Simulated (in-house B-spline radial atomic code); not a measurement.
# Tm⁺ in a hard spherical wall

Aim: energy and levels of Tm⁺ squeezed by an impenetrable sphere of shrinking radius. More than one configuration is followed.

Method: non-relativistic r2SCAN, spin-polarised, spherical fractional occupations, point nucleus, basis-set limit. Code: in-house B-spline radial atomic code version 1.

### 1 The system

* element: thulium (Z = 69)
* charge: +1
* electrons: 68
* configuration: [Xe] 4f13 6s1
* Hamiltonian: non-relativistic
* nucleus: point

Outer shells as boxes (Hund's rule):

[Xe] 4f13 6s1
```
[Xe] core
4f [↑↓][↑↓][↑↓][↑↓][↑↓][↑↓][↑ ]
6s [↑ ]
```

Where spins are not typed, each open shell is filled with up spins first.

The run's settings:

```ini
Z = 69
electrons = 68.0
configuration = [Xe] 4f13 6s1
hamiltonian = nr
method = r2scan
spin_polarised = True
```

From the earlier run of the reference: total energy -12944.132683 hartree. Levels, eight at most:

```csv
orbital,occupation,energy (eV),<r> (bohr)
4d down,5,-181.69,0.5745
5s up,1,-52.799,1.340
5s down,1,-52.370,1.346
5p up,3,-33.075,1.519
5p down,3,-32.742,1.520
4f up,7,-14.267,0.7584
4f down,6,-13.146,0.7641
6s up,1,-8.907,3.872
```

### 2 Wall at 9.65 bohr, configuration [Xe] 4f13 6s1

Changes to the settings of step 1:

```diff
@@ -6 +6,2 @@
 spin_polarised = True
+wall_radius = 9.65
```

Results of the run (chosen fields of its result record, rounded):

```text
status: converged
iterations: 10
energy [hartree]: {"total": -12944.1321648, "kinetic": 12940.4991777, "nuclear": -30793.3932634, "coulomb": 5181.84027435, "xc": -273.078353413}
orbitals [hartree, bohr; first row names the columns]:
  - ["name", "occ", "eps", "<r>"]
  - ["1s up", 1.0, -2027.0009, 0.021972]
  - ["1s down", 1.0, -2027.0005, 0.021972]
  - ["2s up", 1.0, -328.755, 0.093127]
  - ["2s down", 1.0, -328.75454, 0.093127]
  - ["2p up", 3.0, -313.85183, 0.0789]
  - ["2p down", 3.0, -313.85137, 0.0789]
  - ["3s up", 1.0, -73.725796, 0.23801]
  - ["3s down", 1.0, -73.698823, 0.23797]
  - ["3p up", 3.0, -66.951403, 0.22803]
  - ["3p down", 3.0, -66.926841, 0.22798]
  - ["3d up", 5.0, -54.359884, 0.20122]
  - ["3d down", 5.0, -54.342273, 0.20117]
  - ["4s up", 1.0, -14.446363, 0.53577]
  - ["4s down", 1.0, -14.402474, 0.53583]
  - ["4p up", 3.0, -11.683814, 0.54671]
  - ["4p down", 3.0, -11.639668, 0.54679]
  - ["4d up", 5.0, -6.7202076, 0.57427]
  - ["4d down", 5.0, -6.6757304, 0.57448]
  - ["5s up", 1.0, -1.9389915, 1.3399]
  - ["5s down", 1.0, -1.9232492, 1.3458]
  - ["5p up", 3.0, -1.2141787, 1.5189]
  - ["5p down", 3.0, -1.2019585, 1.5204]
  - ["4f up", 7.0, -0.52296631, 0.75847]
  - ["4f down", 6.0, -0.48178339, 0.76407]
  - ["6s up", 1.0, -0.3263013, 3.8395]
sum_r [bohr^k]: {"-1": 446.2811, "1": 40.1922, "2": 53.8811}
energy_minus_base [hartree]: 0.000518404602
```

Wall time 0.18 s (1 thread, shared host).

energy_minus_base is the energy less that of the reference run. Meta-GGA runs start from a PBE run whose iterations are not counted.

### 3 Wall at 3.62 bohr, configuration [Xe] 4f13 6s1

Changes to the settings of step 2:

```diff
@@ -6,2 +6,2 @@
 spin_polarised = True
-wall_radius = 9.65
+wall_radius = 3.62
```

Main fields:

```text
status: converged
iterations: 9
energy [hartree]: {"total": -12943.4431102, "kinetic": 12943.3360476, "nuclear": -30809.319559, "coulomb": 5195.90606824, "xc": -273.365666965}
orbitals [hartree, bohr; first row names the columns]:
  - ["name", "occ", "eps", "<r>"]
  - ["1s up", 1.0, -2026.7768, 0.021972]
  - ["1s down", 1.0, -2026.7753, 0.021972]
  - ["2s up", 1.0, -328.53714, 0.093127]
  - ["2s down", 1.0, -328.53611, 0.093127]
  - ["2p up", 3.0, -313.63312, 0.0789]
  - ["2p down", 3.0, -313.63198, 0.0789]
  - ["3s up", 1.0, -73.513144, 0.23801]
  - ["3s down", 1.0, -73.486066, 0.23797]
  - ["3p up", 3.0, -66.738595, 0.22803]
  - ["3p down", 3.0, -66.713763, 0.22799]
  - ["3d up", 5.0, -54.146602, 0.20123]
  - ["3d down", 5.0, -54.128544, 0.20118]
  - ["4s up", 1.0, -14.235699, 0.53582]
  - ["4s down", 1.0, -14.190236, 0.53583]
  - ["4p up", 3.0, -11.473329, 0.54681]
  - ["4p down", 3.0, -11.427424, 0.54681]
  - ["4d up", 5.0, -6.5104929, 0.57454]
  - ["4d down", 5.0, -6.4637139, 0.57458]
  - ["5s up", 1.0, -1.7563672, 1.3453]
  - ["5s down", 1.0, -1.7372689, 1.3492]
  - ["5p up", 3.0, -1.0361779, 1.5069]
  - ["5p down", 3.0, -1.017655, 1.5006]
  - ["4f up", 7.0, -0.31942708, 0.75757]
  - ["4f down", 6.0, -0.27365111, 0.75988]
  - ["6s up", 1.0, 0.34073536, 2.2473]
sum_r [bohr^k]: {"-1": 446.5119, "1": 38.48424, "2": 42.28372}
energy_minus_base [hartree]: 0.689573028
```

Run time: 0.18 s. Hardware: 1 thread, shared host.

### 4 Wall at 1.94 bohr, configuration [Xe] 4f13 6s1

Changes to the settings of step 3:

```diff
@@ -6,2 +6,2 @@
 spin_polarised = True
-wall_radius = 3.62
+wall_radius = 1.94
```

Main fields:

```text
status: converged
iterations: 8
energy [hartree]: {"total": -12928.3917343, "kinetic": 12998.1786667, "nuclear": -30966.9649747, "coulomb": 5317.18504657, "xc": -276.790472936}
orbitals [hartree, bohr; first row names the columns]:
  - ["name", "occ", "eps", "<r>"]
  - ["1s up", 1.0, -2024.5597, 0.021972]
  - ["1s down", 1.0, -2024.5523, 0.021972]
  - ["2s up", 1.0, -326.43415, 0.093135]
  - ["2s down", 1.0, -326.42976, 0.093135]
  - ["2p up", 3.0, -311.51678, 0.078909]
  - ["2p down", 3.0, -311.51159, 0.078909]
  - ["3s up", 1.0, -71.508582, 0.23811]
  - ["3s down", 1.0, -71.477875, 0.23807]
  - ["3p up", 3.0, -64.729504, 0.22814]
  - ["3p down", 3.0, -64.700334, 0.22809]
  - ["3d up", 5.0, -52.125707, 0.20135]
  - ["3d down", 5.0, -52.103006, 0.2013]
  - ["4s up", 1.0, -12.409738, 0.53895]
  - ["4s down", 1.0, -12.350303, 0.5389]
  - ["4p up", 3.0, -9.6581104, 0.55118]
  - ["4p down", 3.0, -9.5978467, 0.55113]
  - ["4d up", 5.0, -4.7242728, 0.58342]
  - ["4d down", 5.0, -4.663042, 0.5835]
  - ["5s up", 1.0, -0.035013896, 1.133]
  - ["5s down", 1.0, -0.012021629, 1.1336]
  - ["5p up", 3.0, 0.91803573, 1.1594]
  - ["5p down", 3.0, 0.94424342, 1.1588]
  - ["4f up", 7.0, 1.4173371, 0.71478]
  - ["4f down", 6.0, 1.4778929, 0.71575]
  - ["6s up", 1.0, 7.2178887, 1.1735]
sum_r [bohr^k]: {"-1": 448.7966, "1": 34.47388, "2": 28.90553}
energy_minus_base [hartree]: 15.7409489
```

Wall time 0.12 s (1 thread, shared host).

### 5 Wall at 9.65 bohr, configuration [Kr] 4d9 4f13 5s2 5p6 5f1 6s1

The run's settings:

```ini
Z = 69
electrons = 68.0
configuration = [Kr] 4d9 4f13 5s2 5p6 5f1 6s1
hamiltonian = nr
method = r2scan
spin_polarised = True
wall_radius = 9.65
```

Main fields:

```text
status: converged
iterations: 9
energy [hartree]: {"total": -12937.2020461, "kinetic": 12933.73151, "nuclear": -30741.4877827, "coulomb": 5142.58036635, "xc": -272.026139819}
orbitals [hartree, bohr; first row names the columns]:
  - ["name", "occ", "eps", "<r>"]
  - ["1s up", 1.0, -2027.7643, 0.021972]
  - ["1s down", 1.0, -2027.7636, 0.021972]
  - ["2s up", 1.0, -329.51226, 0.093119]
  - ["2s down", 1.0, -329.47352, 0.093117]
  - ["2p up", 3.0, -314.61719, 0.078894]
  - ["2p down", 3.0, -314.58892, 0.07889]
  - ["3s up", 1.0, -74.371697, 0.23798]
  - ["3s down", 1.0, -74.335344, 0.2379]
  - ["3p up", 3.0, -67.602474, 0.22798]
  - ["3p down", 3.0, -67.565273, 0.22791]
  - ["3d up", 5.0, -55.030998, 0.20113]
  - ["3d down", 5.0, -54.987148, 0.20109]
  - ["4s up", 1.0, -15.060642, 0.53451]
  - ["4s down", 1.0, -14.946726, 0.53484]
  - ["4p up", 3.0, -12.294625, 0.54504]
  - ["4p down", 3.0, -12.181098, 0.5455]
  - ["4d up", 5.0, -7.3220269, 0.57091]
  - ["4d down", 4.0, -7.2107374, 0.57192]
  - ["4f up", 7.0, -1.0670246, 0.70923]
  - ["4f down", 6.0, -0.97637155, 0.71892]
  - ["5s up", 1.0, -2.3042048, 1.3039]
  - ["5s down", 1.0, -2.2806871, 1.312]
  - ["5p up", 3.0, -1.5446335, 1.4554]
  - ["5p down", 3.0, -1.52625, 1.4586]
  - ["5f up", 1.0, -0.037619282, 5.4955]
  - ["6s up", 1.0, -0.4351562, 3.4755]
sum_r [bohr^k]: {"-1": 445.5288, "1": 43.64839, "2": 79.80689}
energy_minus_base [hartree]: 6.93063705
```

Run time: 0.16 s. Hardware: 1 thread, shared host.

### 6 Wall at 3.62 bohr, configuration [Kr] 4d9 4f13 5s2 5p6 5f1 6s1

Changes to the settings of step 5:

```diff
@@ -6,2 +6,2 @@
 spin_polarised = True
-wall_radius = 9.65
+wall_radius = 3.62
```

Main fields:

```text
status: converged
iterations: 9
energy [hartree]: {"total": -12935.8310927, "kinetic": 12937.4293556, "nuclear": -30770.0635017, "coulomb": 5169.30342326, "xc": -272.500369914}
orbitals [hartree, bohr; first row names the columns]:
  - ["name", "occ", "eps", "<r>"]
  - ["1s up", 1.0, -2027.3549, 0.021972]
  - ["1s down", 1.0, -2027.3534, 0.021972]
  - ["2s up", 1.0, -329.10438, 0.093119]
  - ["2s down", 1.0, -329.06513, 0.093117]
  - ["2p up", 3.0, -314.20917, 0.078894]
  - ["2p down", 3.0, -314.18038, 0.07889]
  - ["3s up", 1.0, -73.966741, 0.23799]
  - ["3s down", 1.0, -73.927395, 0.2379]
  - ["3p up", 3.0, -67.197264, 0.22799]
  - ["3p down", 3.0, -67.157236, 0.22791]
  - ["3d up", 5.0, -54.625106, 0.20114]
  - ["3d down", 5.0, -54.579048, 0.20109]
  - ["4s up", 1.0, -14.66196, 0.53459]
  - ["4s down", 1.0, -14.543614, 0.53493]
  - ["4p up", 3.0, -11.896246, 0.54516]
  - ["4p down", 3.0, -11.778186, 0.54561]
  - ["4d up", 5.0, -6.924536, 0.57118]
  - ["4d down", 4.0, -6.8083346, 0.57214]
  - ["4f up", 7.0, -0.67610565, 0.71539]
  - ["4f down", 6.0, -0.57803222, 0.72226]
  - ["5s up", 1.0, -1.9366081, 1.3165]
  - ["5s down", 1.0, -1.9074076, 1.32]
  - ["5p up", 3.0, -1.1910754, 1.4684]
  - ["5p down", 3.0, -1.1592803, 1.4592]
  - ["5f up", 1.0, 0.93021617, 2.2294]
  - ["6s up", 1.0, 0.25016157, 2.2475]
sum_r [bohr^k]: {"-1": 445.9429, "1": 39.28199, "2": 45.03615}
energy_minus_base [hartree]: 8.30159051
```

It took 0.14 s on 1 thread, shared host.

### 7 Wall at 1.94 bohr, configuration [Kr] 4d9 4f13 5s2 5p6 5f1 6s1

Changes to the settings of step 6:

```diff
@@ -6,2 +6,2 @@
 spin_polarised = True
-wall_radius = 3.62
+wall_radius = 1.94
```

Main fields:

```text
status: converged
iterations: 9
energy [hartree]: {"total": -12918.4710431, "kinetic": 12995.7629954, "nuclear": -30936.9889117, "coulomb": 5298.85371393, "xc": -276.098840645}
orbitals [hartree, bohr; first row names the columns]:
  - ["name", "occ", "eps", "<r>"]
  - ["1s up", 1.0, -2024.9999, 0.021972]
  - ["1s down", 1.0, -2024.9924, 0.021972]
  - ["2s up", 1.0, -326.8539, 0.093127]
  - ["2s down", 1.0, -326.81202, 0.093124]
  - ["2p up", 3.0, -311.94656, 0.078902]
  - ["2p down", 3.0, -311.91424, 0.078898]
  - ["3s up", 1.0, -71.823492, 0.23811]
  - ["3s down", 1.0, -71.766697, 0.238]
  - ["3p up", 3.0, -65.048187, 0.22812]
  - ["3p down", 3.0, -64.991366, 0.22802]
  - ["3d up", 5.0, -52.460464, 0.20129]
  - ["3d down", 5.0, -52.40126, 0.20121]
  - ["4s up", 1.0, -12.71519, 0.53764]
  - ["4s down", 1.0, -12.575879, 0.53809]
  - ["4p up", 3.0, -9.9599751, 0.5494]
  - ["4p down", 3.0, -9.8206938, 0.54999]
  - ["4d up", 5.0, -5.0162771, 0.57979]
  - ["4d down", 4.0, -4.8785418, 0.581]
  - ["4f up", 7.0, 1.1715793, 0.69995]
  - ["4f down", 6.0, 1.2958524, 0.70361]
  - ["5s up", 1.0, -0.15419223, 1.1289]
  - ["5s down", 1.0, -0.092896388, 1.1289]
  - ["5p up", 3.0, 0.80223808, 1.1557]
  - ["5p down", 3.0, 0.8694082, 1.1543]
  - ["5f up", 1.0, 5.0813122, 1.1344]
  - ["6s up", 1.0, 7.0886353, 1.1743]
sum_r [bohr^k]: {"-1": 448.3622, "1": 34.77527, "2": 29.56612}
energy_minus_base [hartree]: 25.6616401
```

Wall time 0.13 s (1 thread, shared host).

### 8 Wall at 9.65 bohr, configuration [Kr] 4d10 4f13 5s2 5p5 5d1 6s1

The run's settings:

```ini
Z = 69
electrons = 68.0
configuration = [Kr] 4d10 4f13 5s2 5p5 5d1 6s1
hamiltonian = nr
method = r2scan
spin_polarised = True
wall_radius = 9.65
```

Main fields:

```text
status: converged
iterations: 10
energy [hartree]: {"total": -12943.2045669, "kinetic": 12939.5779995, "nuclear": -30784.2893684, "coulomb": 5174.42576922, "xc": -272.918967203}
orbitals [hartree, bohr; first row names the columns]:
  - ["name", "occ", "eps", "<r>"]
  - ["1s up", 1.0, -2027.1323, 0.021972]
  - ["1s down", 1.0, -2027.1282, 0.021972]
  - ["2s up", 1.0, -328.87315, 0.093126]
  - ["2s down", 1.0, -328.87038, 0.093125]
  - ["2p up", 3.0, -313.97217, 0.078899]
  - ["2p down", 3.0, -313.96795, 0.078899]
  - ["3s up", 1.0, -73.834668, 0.23801]
  - ["3s down", 1.0, -73.808246, 0.23797]
  - ["3p up", 3.0, -67.061094, 0.22802]
  - ["3p down", 3.0, -67.035808, 0.22798]
  - ["3d up", 5.0, -54.470674, 0.20122]
  - ["3d down", 5.0, -54.45097, 0.20117]
  - ["4s up", 1.0, -14.561245, 0.53587]
  - ["4s down", 1.0, -14.514399, 0.53592]
  - ["4p up", 3.0, -11.799255, 0.54685]
  - ["4p down", 3.0, -11.751678, 0.54686]
  - ["4d up", 5.0, -6.8366685, 0.57457]
  - ["4d down", 5.0, -6.7874231, 0.57436]
  - ["4f up", 7.0, -0.64044054, 0.75472]
  - ["4f down", 6.0, -0.58420231, 0.7496]
  - ["5s up", 1.0, -2.0620436, 1.333]
  - ["5s down", 1.0, -1.9770977, 1.3334]
  - ["5p up", 3.0, -1.3294138, 1.5023]
  - ["5p down", 2.0, -1.2465458, 1.5007]
  - ["5d up", 1.0, -0.33455056, 2.4328]
  - ["6s up", 1.0, -0.35603772, 3.6583]
sum_r [bohr^k]: {"-1": 446.1491, "1": 40.70335, "2": 56.11938}
energy_minus_base [hartree]: 0.928116297
```

Wall time 0.2 s (1 thread, shared host).

### 9 Wall at 3.62 bohr, configuration [Kr] 4d10 4f13 5s2 5p5 5d1 6s1

Changes to the settings of step 8:

```diff
@@ -6,2 +6,2 @@
 spin_polarised = True
-wall_radius = 9.65
+wall_radius = 3.62
```

Main fields:

```text
status: converged
iterations: 9
energy [hartree]: {"total": -12942.4478232, "kinetic": 12942.7231555, "nuclear": -30803.2170273, "coulomb": 5191.33231445, "xc": -273.286265827}
orbitals [hartree, bohr; first row names the columns]:
  - ["name", "occ", "eps", "<r>"]
  - ["1s up", 1.0, -2026.864, 0.021972]
  - ["1s down", 1.0, -2026.8589, 0.021972]
  - ["2s up", 1.0, -328.6116, 0.093127]
  - ["2s down", 1.0, -328.60739, 0.093126]
  - ["2p up", 3.0, -313.70933, 0.0789]
  - ["2p down", 3.0, -313.70386, 0.078899]
  - ["3s up", 1.0, -73.580078, 0.23801]
  - ["3s down", 1.0, -73.553566, 0.23797]
  - ["3p up", 3.0, -66.806292, 0.22803]
  - ["3p down", 3.0, -66.780691, 0.22799]
  - ["3d up", 5.0, -54.215247, 0.20122]
  - ["3d down", 5.0, -54.194701, 0.20118]
  - ["4s up", 1.0, -14.308332, 0.53588]
  - ["4s down", 1.0, -14.259558, 0.53591]
  - ["4p up", 3.0, -11.546417, 0.5469]
  - ["4p down", 3.0, -11.496709, 0.54685]
  - ["4d up", 5.0, -6.5843933, 0.57476]
  - ["4d down", 5.0, -6.5323697, 0.57437]
  - ["4f up", 7.0, -0.39493342, 0.75735]
  - ["4f down", 6.0, -0.33275253, 0.74934]
  - ["5s up", 1.0, -1.8432231, 1.3423]
  - ["5s down", 1.0, -1.7459196, 1.3396]
  - ["5p up", 3.0, -1.118533, 1.4989]
  - ["5p down", 2.0, -1.0202211, 1.4898]
  - ["5d up", 1.0, -0.05744173, 1.8733]
  - ["6s up", 1.0, 0.30298849, 2.2385]
sum_r [bohr^k]: {"-1": 446.4234, "1": 38.72577, "2": 43.21603}
energy_minus_base [hartree]: 1.68486002
```

Wall time 0.15 s (1 thread, shared host).

### 10 Wall at 1.94 bohr, configuration [Kr] 4d10 4f13 5s2 5p5 5d1 6s1

Changes to the settings of step 9:

```diff
@@ -6,2 +6,2 @@
 spin_polarised = True
-wall_radius = 3.62
+wall_radius = 1.94
```

Main fields:

```text
status: converged
iterations: 8
energy [hartree]: {"total": -12926.7098308, "kinetic": 12998.6261446, "nuclear": -30965.0678586, "coulomb": 5316.53337371, "xc": -276.801490631}
orbitals [hartree, bohr; first row names the columns]:
  - ["name", "occ", "eps", "<r>"]
  - ["1s up", 1.0, -2024.5831, 0.021972]
  - ["1s down", 1.0, -2024.5688, 0.021972]
  - ["2s up", 1.0, -326.44016, 0.093136]
  - ["2s down", 1.0, -326.42451, 0.093135]
  - ["2p up", 3.0, -311.52326, 0.078909]
  - ["2p down", 3.0, -311.50605, 0.078908]
  - ["3s up", 1.0, -71.514856, 0.23812]
  - ["3s down", 1.0, -71.481822, 0.23807]
  - ["3p up", 3.0, -64.736668, 0.22815]
  - ["3p down", 3.0, -64.702507, 0.2281]
  - ["3d up", 5.0, -52.1331, 0.20136]
  - ["3d down", 5.0, -52.100963, 0.20131]
  - ["4s up", 1.0, -12.429892, 0.53899]
  - ["4s down", 1.0, -12.357229, 0.53901]
  - ["4p up", 3.0, -9.6790293, 0.55129]
  - ["4p down", 3.0, -9.6043625, 0.55116]
  - ["4d up", 5.0, -4.7470123, 0.58388]
  - ["4d down", 5.0, -4.6678777, 0.58319]
  - ["4f up", 7.0, 1.3874675, 0.71755]
  - ["4f down", 6.0, 1.4805852, 0.71268]
  - ["5s up", 1.0, -0.10065137, 1.1337]
  - ["5s down", 1.0, 0.032379191, 1.1323]
  - ["5p up", 3.0, 0.85349024, 1.1596]
  - ["5p down", 2.0, 0.9887247, 1.1578]
  - ["5d up", 1.0, 2.6177564, 1.1907]
  - ["6s up", 1.0, 7.2010722, 1.1724]
sum_r [bohr^k]: {"-1": 448.7691, "1": 34.50505, "2": 28.99417}
energy_minus_base [hartree]: 17.4228523
```

Wall time 0.12 s (1 thread, shared host).

### 11 Results against the radius

| configuration | radius (bohr) | energy above the free system (eV) | highest level (eV) |
| --- | --- | --- | --- |
| [Xe] 4f13 6s1 | 9.65 | 0.0141 | -8.879 (6s up) |
| [Xe] 4f13 6s1 | 3.62 | 18.764 | 9.272 (6s up) |
| [Xe] 4f13 6s1 | 1.94 | 428.33 | 196.41 (6s up) |
| [Kr] 4d9 4f13 5s2 5p6 5f1 6s1 | 9.65 | 188.59 | -1.024 (5f up) |
| [Kr] 4d9 4f13 5s2 5p6 5f1 6s1 | 3.62 | 225.90 | 25.312 (5f up) |
| [Kr] 4d9 4f13 5s2 5p6 5f1 6s1 | 1.94 | 698.29 | 192.89 (6s up) |
| [Kr] 4d10 4f13 5s2 5p5 5d1 6s1 | 9.65 | 25.255 | -9.104 (5d up) |
| [Kr] 4d10 4f13 5s2 5p5 5d1 6s1 | 3.62 | 45.847 | 8.245 (6s up) |
| [Kr] 4d10 4f13 5s2 5p5 5d1 6s1 | 1.94 | 474.10 | 195.95 (6s up) |

**Reading.** For [Xe] 4f13 6s1 the energy above the free reference is 0.0141 eV at 9.65 bohr and 428.33 eV at 1.94 bohr. Its highest level passes zero between 9.65 and 3.62 bohr; in smaller spheres the level is positive, pushed up by confinement, and the wall keeps the electron in. Of [Xe] 4f13 6s1 and [Kr] 4d9 4f13 5s2 5p6 5f1 6s1, the first stays lower at every radius that both share. At 1.94 bohr the lowest of all 3 is [Xe] 4f13 6s1. A hard wall is a crude model of an atom's surroundings.
